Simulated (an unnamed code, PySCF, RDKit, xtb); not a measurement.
**CH4BrSi: a search for the lowest isomer**

Task: start from the formula CH4BrSi (odd number of electrons), draw up candidate structures, narrow them down in stages, and characterise the one that lies lowest at 1000 K.

The funnel: GFN2-xTB relaxations, single points with a density functional, relaxations at r2SCAN-D4/def2-SVP, harmonic vibrations, and a last energy at a higher level. All values are calculated.

7 further runs of the same task are left out: 1 for a known fault of the program, 6 set aside as unsound or not needed.

## 1. Possible bonding patterns

A program enumerates the bonding patterns with one Lewis structure each (two rings at most, one unusual centre or charged pair), with their diastereomers. O–O, O–halogen and N–halogen bonds and N–N–N chains are not drawn. That gives 4 candidates.

| label | SMILES | spin |
| --- | --- | --- |
| c409 | [CH2][SiH2]Br | doublet |
| c491 | C[SiH]Br | doublet |
| c740 | [SiH2]CBr | doublet |
| c906 | [SiH3][CH]Br | doublet |

Candidates are built by distance geometry, with a force field where one applies, in up to four conformers (letters a to d). 15 starts with atoms placed at random are added, to find patterns that the rules miss.

## 2. Cheap relaxation of all starts

All 23 starts are relaxed the same way. One of them, c582 (atoms placed at random), in full:

start.xyz reads:

```xyz
7
c582
C      0.580950    -0.577410     0.441930
Br    -0.135690     1.446020     0.609080
Si    -1.046650     0.286060    -1.993170
H     -1.653780    -0.243600    -0.524980
H      1.374420    -1.198340     1.005930
H     -0.277530     0.243540     1.918070
H      1.507690     0.353420     1.412540
```

Started as:

```
$ xtb start.xyz --gfn 2 --opt --uhf 1
```

Log (excerpt; [...] marks lines left out):

```text
* xtb version 6.7.1
[...]
          :  # basis functions                  28          :
[...]
          :  # electrons                        19          :
[...]
          :  Hamiltonian                  GFN2-xTB          :
[...]
          :  net charge                          0          :
          :  unpaired electrons                  1          :
[...]
   *** convergence criteria satisfied after 32 iterations ***
[...]
   *** GEOMETRY OPTIMIZATION CONVERGED AFTER 29 ITERATIONS ***
[...]
   *** convergence criteria satisfied after 3 iterations ***
[...]
         ::                     SUMMARY                     ::
         :::::::::::::::::::::::::::::::::::::::::::::::::::::
         :: total energy              -9.973306948320 Eh    ::
         :: gradient norm              0.000805877675 Eh/a0 ::
         :: HOMO-LUMO gap              3.204874035113 eV    ::
         ::.................................................::
         :: SCC energy               -10.052682046839 Eh    ::
         :: -> isotropic ES            0.016556538425 Eh    ::
         :: -> anisotropic ES         -0.000542879601 Eh    ::
         :: -> anisotropic XC         -0.003733161541 Eh    ::
         :: -> dispersion             -0.004032208419 Eh    ::
         :: repulsion energy           0.079375098519 Eh    ::
         :: add. restraining           0.000000000000 Eh    ::
         :: total charge               0.000000000000 e     ::
         :::::::::::::::::::::::::::::::::::::::::::::::::::::
[...]
        10        1.0000           -0.3154600              -8.5841 (HOMO)
        11                         -0.1976830              -5.3792 (LUMO)
[...]
     #   Z          covCN         q      C6AA      α(0)
     1   6          3.650    -0.179    24.369     7.091
     2  35          0.826    -0.267   192.247    22.355
     3  14          2.621     0.416   178.938    29.369
     4   1          0.919    -0.066     4.496     3.316
     5   1          0.925     0.022     2.706     2.573
     6   1          0.925     0.033     2.539     2.492
     7   1          0.925     0.041     2.442     2.444
[...]
     #   Z sym  total        # sym  WBO       # sym  WBO       # sym  WBO
 ---------------------------------------------------------------------------
     1   6      3.982 --     5      0.993     7      0.985     6      0.982
                             3      0.913
     2  35      1.231 --     3      1.120
     3  14      2.942 --     2      1.120     1      0.913     4      0.880
     4   1      0.993 --     3      0.880
     5   1      1.000 --     1      0.993
     6   1      0.999 --     1      0.982
     7   1      0.998 --     1      0.985
 ---------------------------------------------------------------------------
[...]
molecular dipole:
                 x           y           z       tot (Debye)
 q only:        0.312      -0.891      -0.360
   full:        0.437      -1.889      -0.070       4.931
molecular quadrupole (traceless):
[...]
          | TOTAL ENERGY               -9.973306948320 Eh   |
          | GRADIENT NORM               0.000805877675 Eh/α |
          | HOMO-LUMO GAP               3.204874035113 eV   |
           -------------------------------------------------
[...]
```

## 3. The minima found

22 of the 23 relaxations converged; 13 ended on a minimum already found. 9 distinct structures remain:

| label | start | SMILES after | spin | energy (kcal/mol) | note |
| --- | --- | --- | --- | --- | --- |
| c389 | random and drawn | C[SiH]Br | doublet | 0.0 |  |
| c095 | random | [CH2][SiH2]Br | doublet | 13.5 |  |
| c409b | drawn and random | [CH2][SiH2]Br | doublet | 14.0 |  |
| c740b | drawn and random | [SiH2]CBr | doublet | 34.1 |  |
| c906a | drawn and random | [SiH3][CH]Br | doublet | 38.1 |  |
| c456 | random | Br.C[Si] | doublet | 60.6 | fell apart |
| c843 | random | [CH2][Br][SiH2] ‡ | doublet | 82.2 |  |
| c059 | random | [CH2][Br][SiH2] ‡ | doublet | 83.1 |  |
| c965 | random | [SiH3][C][BrH] ‡ | doublet | 122.6 |  |

‡ marks the bonded skeleton alone, with all bonds drawn single: no Lewis structure was assigned that passes a check against the bond lengths.

GFN2-xTB has no spin polarisation, so it can't rank spin states and is rough for open shells.

## 4. Second filter: single points

A choice of the minima (the low ones first, few conformers of a pattern, up to a cap) and the lowest that fell apart get a single point at r2SCAN-D4/def2-SVP on the tight-binding geometry, and one at HF/STO-3G for comparison. The first, c389:

input.yaml reads:

```yaml
crystal:
  periodic: [false, false, false]
  atoms:
    - {symbol: C, position_ang: [-0.421598, 0.002128, 0.086472]}
    - {symbol: Br, position_ang: [2.349449, -1.831066, 0.627088]}
    - {symbol: Si, position_ang: [0.528274, -1.464631, -0.644559]}
    - {symbol: H, position_ang: [1.052737, -1.234435, -1.986354]}
    - {symbol: H, position_ang: [0.205879, 0.892732, 0.093250]}
    - {symbol: H, position_ang: [-1.309348, 0.222107, -0.498742]}
    - {symbol: H, position_ang: [-0.732244, -0.192065, 1.109885]}
basis:
  gaussian:
    orbitals: def2-SVP
magnetization:
  spin_polarized: true
  initial_magnetization: 1
hamiltonian:
  xc: {name: r2SCAN}
  dispersion: d4
scf:
  lower_state_search: "off"
```

Started as:

```
$ dft run input.yaml --threads 2 --pin off --max-ram 4350MiB --events-out events.jsonl --progress --plain --runs-dir runs
```

Log (excerpt; [...] marks lines left out):

```text
Warning: RAYON_NUM_THREADS=2 ignored (pool sized by the plan → 2); use --threads N
Functional definition: r2SCAN
  name "r2SCAN"
[...]
931 factors; their error is unknown
[...]
mean field -79012.99148917 eV, -2903.6738802978 hartree, gradient 3.4e-6 eV, S^2 0.752662; 0 other end points of the search recorded, 0 dependent functions left out
reference -79012.99149853 eV, -2903.6738806419 hartree; 30, 29 occupied and 54, 55 virtual orbitals, 931 factors
Total energy: -79013.02410122 eV, -2903.6750787686 hartree
Checks for a lower state left out: stability, starts, cluster_reference, orbital_swaps, neighbouring_geometries, increment
```

It took 2.4 s on 2 threads of Arm Neoverse V1, shared host.

Relative energies in kcal/mol, each column from its lowest structure that stays in one piece:

| label | SMILES | spin | GFN2-xTB | HF/STO-3G | r2SCAN-D4/def2-SVP |
| --- | --- | --- | --- | --- | --- |
| c389 | C[SiH]Br | doublet | 0.0 | 0.0 | 0.0 |
| c409b | [CH2][SiH2]Br | doublet | 14.0 | 7.8 | 13.9 |
| c095 | [CH2][SiH2]Br | doublet | 13.5 | 8.1 | 14.6 |
| c740b | [SiH2]CBr | doublet | 34.1 | 41.1 | 41.0 |
| c906a | [SiH3][CH]Br | doublet | 38.1 | 34.6 | 44.9 |
| c456 | Br.C[Si] | doublet | 60.6 | 83.8 | 66.2 |

## 5. Relaxing the best candidates

3 candidates are relaxed at r2SCAN-D4/def2-SVP (chosen among the lowest in one piece). The first, c389:

Changes to input.yaml since step 4:

```diff
@@ -11,11 +11,5 @@
 basis:
-  gaussian:
-    orbitals: def2-SVP
-magnetization:
-  spin_polarized: true
-  initial_magnetization: 1
-hamiltonian:
-  xc: {name: r2SCAN}
-  dispersion: d4
-scf:
-  lower_state_search: "off"
+  gaussian: {orbitals: def2-SVP}
+magnetization: {spin_polarized: true, initial_magnetization: 1}
+relax: {f_tol: 0.003}
+hamiltonian: {xc: r2scan, dispersion: d4}
```

Started as:

```
$ dft run input.yaml --threads 2 --pin off --max-ram 4350MiB --events-out events.jsonl --progress --plain --runs-dir runs
```

Log (excerpt; [...] marks lines left out):

```text
Warning: RAYON_NUM_THREADS=2 ignored (pool sized by the plan → 2); use --threads N
[...]
Functional definition: r2SCAN
  name "r2SCAN"
[...]
931 factors; their error is unknown
[...]
mean field -79012.99148917 eV, -2903.6738802978 hartree, gradient 5.7e-5 eV, S^2 0.752662; 0 other end points of the search recorded, 0 dependent functions left out
[...]
reference -79012.99149853 eV, -2903.6738806419 hartree; 30, 29 occupied and 54, 55 virtual orbitals, 931 factors
relax step   1: F+E_penalty+E_count = -79013.02409186 eV  Δ(F+E_penalty+E_count) = +0.000e0 eV  max|allowed force component| = 9.482e-1 eV/Å  Δτ_max = 0.0000 Å  (30 SCF iters, accepted)
[...]
relax step   3: F+E_penalty+E_count = -79013.06056189 eV  Δ(F+E_penalty+E_count) = -3.558e-3 eV  max|allowed force component| = 4.972e-2 eV/Å  Δτ_max = 0.0155 Å  (33 SCF iters, accepted)
[...]
mean field -79013.02825121 eV, -2903.6752312780 hartree, gradient 1.5e-5 eV, S^2 0.752650; 1 other end points of the search recorded, 0 dependent functions left out
[...]
reference -79013.02826062 eV, -2903.6752316237 hartree; 30, 29 occupied and 54, 55 virtual orbitals, 931 factors
Total energy: -79013.06086287 eV, -2903.6764297343 hartree
Atom 0 at    -0.412235    -0.001669     0.085846 Å, force     0.001008     0.001084    -0.000209 eV/Å
Atom 1 at     2.359488    -1.847764     0.645455 Å, force     0.000054     0.000531    -0.000105 eV/Å
Atom 2 at     0.540410    -1.462924    -0.608427 Å, force    -0.001325    -0.002297     0.000415 eV/Å
Atom 3 at     1.007419    -1.197948    -2.007502 Å, force     0.000261     0.000973     0.000211 eV/Å
Atom 4 at     0.221145     0.901521     0.086601 Å, force    -0.000570    -0.000099     0.000725 eV/Å
Atom 5 at    -1.302011     0.198156    -0.533039 Å, force    -0.000390    -0.000139    -0.000768 eV/Å
Atom 6 at    -0.741067    -0.194603     1.118105 Å, force     0.000962    -0.000053    -0.000271 eV/Å
Dipole moment:    -0.335036     0.219285    -0.090606 e Å
```

It took 46 s on 2 threads of Arm Neoverse V1, shared host.

Energy change by step (eV): 0.0000, -0.0329, -0.0365, -0.0367, -0.0367, -0.0367, -0.0367, -0.0368, -0.0368.

After the run. Bond lengths: C1–Si3 1.877 Å, Br2–Si3 2.243 Å, Si3–H4 1.499 Å, C1–H5 1.103 Å, C1–H6 1.102 Å, C1–H7 1.100 Å. Angles: C1–Si3–Br2 109.8°, C1–Si3–H4 111.5°, Br2–Si3–H4 107.4°, Si3–C1–H5 110.3°, Si3–C1–H6 110.1°, Si3–C1–H7 111.2°, H5–C1–H6 108.4°, H5–C1–H7 108.3°, H6–C1–H7 108.5°.

## 6. After refinement

| label | spin | r2SCAN-D4/def2-SVP (kcal/mol) | r2SCAN-D4/def2-SVP, relaxed (kcal/mol) | time | note |
| --- | --- | --- | --- | --- | --- |
| c389 | doublet | 0.0 | 0.0 | 46 s |  |
| c409b | doublet | 13.9 | 13.3 | 49 s |  |
| c095 | doublet | 14.6 | 13.3 | 2.5 min | same minimum as c409b |

c389: Bond lengths: C1–Si3 1.877 Å, Br2–Si3 2.243 Å, Si3–H4 1.499 Å, C1–H5 1.103 Å, C1–H6 1.102 Å, C1–H7 1.100 Å. Angles: C1–Si3–Br2 109.8°, C1–Si3–H4 111.5°, Br2–Si3–H4 107.4°, Si3–C1–H5 110.3°, Si3–C1–H6 110.1°, Si3–C1–H7 111.2°, H5–C1–H6 108.4°, H5–C1–H7 108.3°, H6–C1–H7 108.5°.

c409b: Bond lengths: C1–Si3 1.841 Å, Br2–Si3 2.250 Å, C1–H4 1.096 Å, C1–H5 1.096 Å, Si3–H6 1.489 Å, Si3–H7 1.489 Å. Angles: C1–Si3–Br2 109.3°, C1–Si3–H6 111.4°, C1–Si3–H7 111.4°, Br2–Si3–H6 106.9°, Br2–Si3–H7 106.9°, Si3–C1–H4 122.3°, Si3–C1–H5 122.3°, H6–Si3–H7 110.8°, H4–C1–H5 115.0°.

c095: Bond lengths: C1–Si3 1.841 Å, Br2–Si3 2.250 Å, C1–H4 1.096 Å, Si3–H5 1.489 Å, C1–H6 1.096 Å, Si3–H7 1.489 Å. Angles: C1–Si3–Br2 109.3°, C1–Si3–H5 111.4°, C1–Si3–H7 111.4°, Br2–Si3–H5 106.9°, Br2–Si3–H7 106.9°, Si3–C1–H4 122.3°, Si3–C1–H6 122.4°, H5–Si3–H7 110.8°, H4–C1–H6 115.0°.

## 7. Vibrations and thermal terms

The lowest few in one piece go on as finalists. Harmonic vibrations at r2SCAN-D4/def2-SVP test each finalist and give the zero-point energy and the thermal terms. The first, c389:

input.yaml reads:

```yaml
crystal:
  periodic: [false, false, false]
  atoms:
    - {symbol: C, position_ang: [-0.412235, -0.001669, 0.085846]}
    - {symbol: Br, position_ang: [2.359488, -1.847764, 0.645455]}
    - {symbol: Si, position_ang: [0.540410, -1.462924, -0.608427]}
    - {symbol: H, position_ang: [1.007419, -1.197948, -2.007502]}
    - {symbol: H, position_ang: [0.221145, 0.901521, 0.086601]}
    - {symbol: H, position_ang: [-1.302011, 0.198156, -0.533039]}
    - {symbol: H, position_ang: [-0.741067, -0.194603, 1.118105]}
basis:
  gaussian:
    orbitals: def2-SVP
magnetization:
  spin_polarized: true
  initial_magnetization: 1
hamiltonian:
  xc: r2scan
  dispersion: d4
scf:
  lower_state_search: off
phonons: {}
```

Started as:

```
$ dft run input.yaml --threads 2 --pin off --max-ram 4350MiB --events-out events.jsonl --progress --plain --runs-dir runs
```

Log (excerpt; [...] marks lines left out):

```text
Warning: RAYON_NUM_THREADS=2 ignored (pool sized by the plan → 2); use --threads N
Functional definition: r2SCAN
  name "r2SCAN"
[...]
931 factors; their error is unknown
[...]
mean field -79013.02825335 eV, -2903.6752313565 hartree, gradient 3.3e-6 eV, S^2 0.752650; 0 other end points of the search recorded, 0 dependent functions left out
[...]
reference -79013.02826276 eV, -2903.6752317022 hartree; 30, 29 occupied and 54, 55 virtual orbitals, 931 factors
[...]
931 factors; their error is unknown
mean field -79013.02810872 eV, -2903.6752260414 hartree, gradient 1.1e-6 eV, S^2 0.752649; 0 other end points of the search recorded, 0 dependent functions left out
[...]
reference -79013.02811813 eV, -2903.6752263871 hartree; 30, 29 occupied and 54, 55 virtual orbitals, 931 factors
[...]
931 factors; their error is unknown
[...]
Total energy: -79013.06086501 eV, -2903.6764298128 hartree
Atom 0 at    -0.412235    -0.001669     0.085846 Å, force     0.001018     0.001107    -0.000198 eV/Å
Atom 1 at     2.359488    -1.847764     0.645455 Å, force    -0.000052     0.000587    -0.000149 eV/Å
Atom 2 at     0.540410    -1.462924    -0.608427 Å, force    -0.001241    -0.002408     0.000462 eV/Å
Atom 3 at     1.007419    -1.197948    -2.007502 Å, force     0.000261     0.000991     0.000180 eV/Å
Atom 4 at     0.221145     0.901521     0.086601 Å, force    -0.000567    -0.000087     0.000738 eV/Å
Atom 5 at    -1.302011     0.198156    -0.533039 Å, force    -0.000381    -0.000135    -0.000759 eV/Å
Atom 6 at    -0.741067    -0.194603     1.118105 Å, force     0.000962    -0.000056    -0.000274 eV/Å
Dipole moment:    -0.335035     0.219287    -0.090606 e Å
Vibrations: 153.91 169.67 408.90 530.62 659.16 714.44 779.26 876.08 1241.14 1414.79 1421.66 2179.04 3029.98 3135.49 3155.49 cm⁻¹, zero-point energy 1.231760 eV
Checks for a lower state left out: stability, starts, cluster_reference, orbital_swaps, neighbouring_geometries, increment
```

Run time: 98 s. Hardware: 2 threads of Arm Neoverse V1, shared host.

## 8. Thermal terms of the finalists

At 1000 K and 1 atm, ideal gas, rigid rotor and harmonic oscillator:

| label | SMILES | spin | point group | lowest mode (cm⁻¹) | zero-point (kcal/mol) | G − E (kcal/mol) |
| --- | --- | --- | --- | --- | --- | --- |
| c389 | C[SiH]Br | doublet | C1 | 154 | 28.4 | -55.5 |
| c409b | [CH2][SiH2]Br | doublet | Cs | 110 | 25.8 | -58.5 |

Chiral structures get −RT ln 2 for their mirror image.

## 9. The final energy

Each finalist gets a single point at CCSD(T)/def2-SVP + MP2/def2-TZVPP - MP2/def2-SVP.

c389, CCSD(T)/def2-SVP:

Changes to input.yaml since step 7:

```diff
@@ -16,7 +16,6 @@
   initial_magnetization: 1
-hamiltonian:
-  xc: r2scan
-  dispersion: d4
+correlation:
+  method: ccsd_t
+  frozen_orbitals: {H: 0, Si: 5, Br: 9, C: 1}
 scf:
-  lower_state_search: off
-phonons: {}
+  omitted_lower_state_checks: [cluster_reference]
```

Started as:

```
$ dft run input.yaml --threads 2 --pin off --max-ram 4350MiB --events-out events.jsonl --progress --plain --runs-dir runs
```

Log (excerpt; [...] marks lines left out):

```text
Warning: RAYON_NUM_THREADS=2 ignored (pool sized by the plan → 2); use --threads N
Functional definition: HF
  name "HF"
[...]
829 factors; integrals over basis functions are off by at most 1.1e-3 eV
[...]
mean field -78943.72896698 eV, -2901.1285295553 hartree, gradient 5.6e-6 eV, S^2 0.753285; 0 other end points of the search recorded, 0 dependent functions left out
15 core orbitals not correlated: weight in the atoms' cores, before any rotation towards them, 1.000 or more for the frozen orbitals, at most 0.000 for the correlated occupied ones
reference -78943.72896698 eV, -2901.1285295553 hartree; 15, 14 occupied and 54, 55 virtual orbitals, 829 factors
second order -12.42268044 eV of doubles, -0.00000000 eV of singles
cycle   1  -12.92405979 eV  change   -5.0e-1 eV  update   7.1e-2
[...]
cycle   9  -13.28867065 eV  change    1.8e-5 eV  update   2.4e-5
perturbative correction -0.33165401 eV, -0.0121880601 hartree
Total energy: -78957.34929164 eV, -2901.6290672543 hartree
Checks for a lower state left out: cluster_reference
```

Wall time 11 s (2 threads of Arm Neoverse V1, shared host).

## 10. c389 at MP2/def2-TZVPP

Changes to input.yaml since step 9:

```diff
@@ -12,3 +12,3 @@
   gaussian:
-    orbitals: def2-SVP
+    orbitals: def2-TZVPP
 magnetization:
@@ -17,5 +17,3 @@
 correlation:
-  method: ccsd_t
+  method: mp2
   frozen_orbitals: {H: 0, Si: 5, Br: 9, C: 1}
-scf:
-  omitted_lower_state_checks: [cluster_reference]
```

Started as:

```
$ dft run input.yaml --threads 2 --pin off --max-ram 4350MiB --events-out events.jsonl --progress --plain --runs-dir runs
```

Log:

```text
Warning: RAYON_NUM_THREADS=2 ignored (pool sized by the plan → 2); use --threads N
Functional definition: HF
  name "HF"
  exchange = exact_x
  correlation = 0
1058 factors; integrals over basis functions are off by at most 9.7e-4 eV
mean field evaluation 1: about -78954.1671 eV, gradient 1.8e1 eV
mean field evaluation 2: about -78954.1710 eV, gradient 1.8e1 eV
mean field evaluation 4: about -78956.2889 eV, gradient 2.2e0 eV
mean field evaluation 8: about -78956.3621 eV, gradient 1.7e-3 eV
mean field -78956.36205357 eV, -2901.5927869244 hartree, gradient 6.7e-6 eV, S^2 0.754417; 0 other end points of the search recorded, 0 dependent functions left out
15 core orbitals not correlated: weight in the atoms' cores, before any rotation towards them, 1.000 or more for the frozen orbitals, at most 0.000 for the correlated occupied ones
reference -78956.36205357 eV, -2901.5927869244 hartree; 15, 14 occupied and 147, 148 virtual orbitals, 1058 factors
second order -15.10544241 eV of doubles, -0.00000000 eV of singles
Total energy: -78971.46749598 eV, -2902.1479016942 hartree
```

It took 4.5 s on 2 threads of Arm Neoverse V1, shared host.

## 11. c409b at CCSD(T)/def2-SVP

input.yaml reads:

```yaml
crystal:
  periodic: [false, false, false]
  atoms:
    - {symbol: C, position_ang: [-0.614612, 1.279683, -0.415332]}
    - {symbol: Br, position_ang: [-0.148886, -0.350438, 2.468565]}
    - {symbol: Si, position_ang: [-0.155586, -0.386675, 0.218814]}
    - {symbol: H, position_ang: [-1.657011, 1.584118, -0.563240]}
    - {symbol: H, position_ang: [0.126806, 2.070975, -0.574472]}
    - {symbol: H, position_ang: [1.215967, -0.772764, -0.211938]}
    - {symbol: H, position_ang: [-1.147892, -1.416375, -0.194461]}
basis:
  gaussian: {orbitals: def2-SVP}
magnetization: {spin_polarized: true, initial_magnetization: 1}
correlation: {method: ccsd_t, frozen_orbitals: {H: 0, Si: 5, Br: 9, C: 1}}
scf: {omitted_lower_state_checks: [cluster_reference]}
```

Started as:

```
$ dft run input.yaml --threads 2 --pin off --max-ram 4350MiB --events-out events.jsonl --progress --plain --runs-dir runs
```

Log (excerpt; [...] marks lines left out):

```text
Warning: RAYON_NUM_THREADS=2 ignored (pool sized by the plan → 2); use --threads N
Functional definition: HF
  name "HF"
[...]
828 factors; integrals over basis functions are off by at most 1.1e-3 eV
[...]
mean field -78943.48042300 eV, -2901.1193957324 hartree, gradient 1.5e-6 eV, S^2 0.760286; 0 other end points of the search recorded, 0 dependent functions left out
15 core orbitals not correlated: weight in the atoms' cores, before any rotation towards them, 1.000 or more for the frozen orbitals, at most 0.000 for the correlated occupied ones
reference -78943.48042300 eV, -2901.1193957324 hartree; 15, 14 occupied and 54, 55 virtual orbitals, 828 factors
second order -12.01808401 eV of doubles, -0.00000000 eV of singles
cycle   1  -12.63192580 eV  change   -6.1e-1 eV  update   7.0e-2
[...]
cycle  10  -13.00738522 eV  change    1.6e-5 eV  update   2.0e-5
perturbative correction -0.29796033 eV, -0.0109498400 hartree
Total energy: -78956.78576855 eV, -2901.6083581625 hartree
Checks for a lower state left out: cluster_reference
```

Run time: 12 s. Hardware: 2 threads of Arm Neoverse V1, shared host.

[end of part 1 of 2]
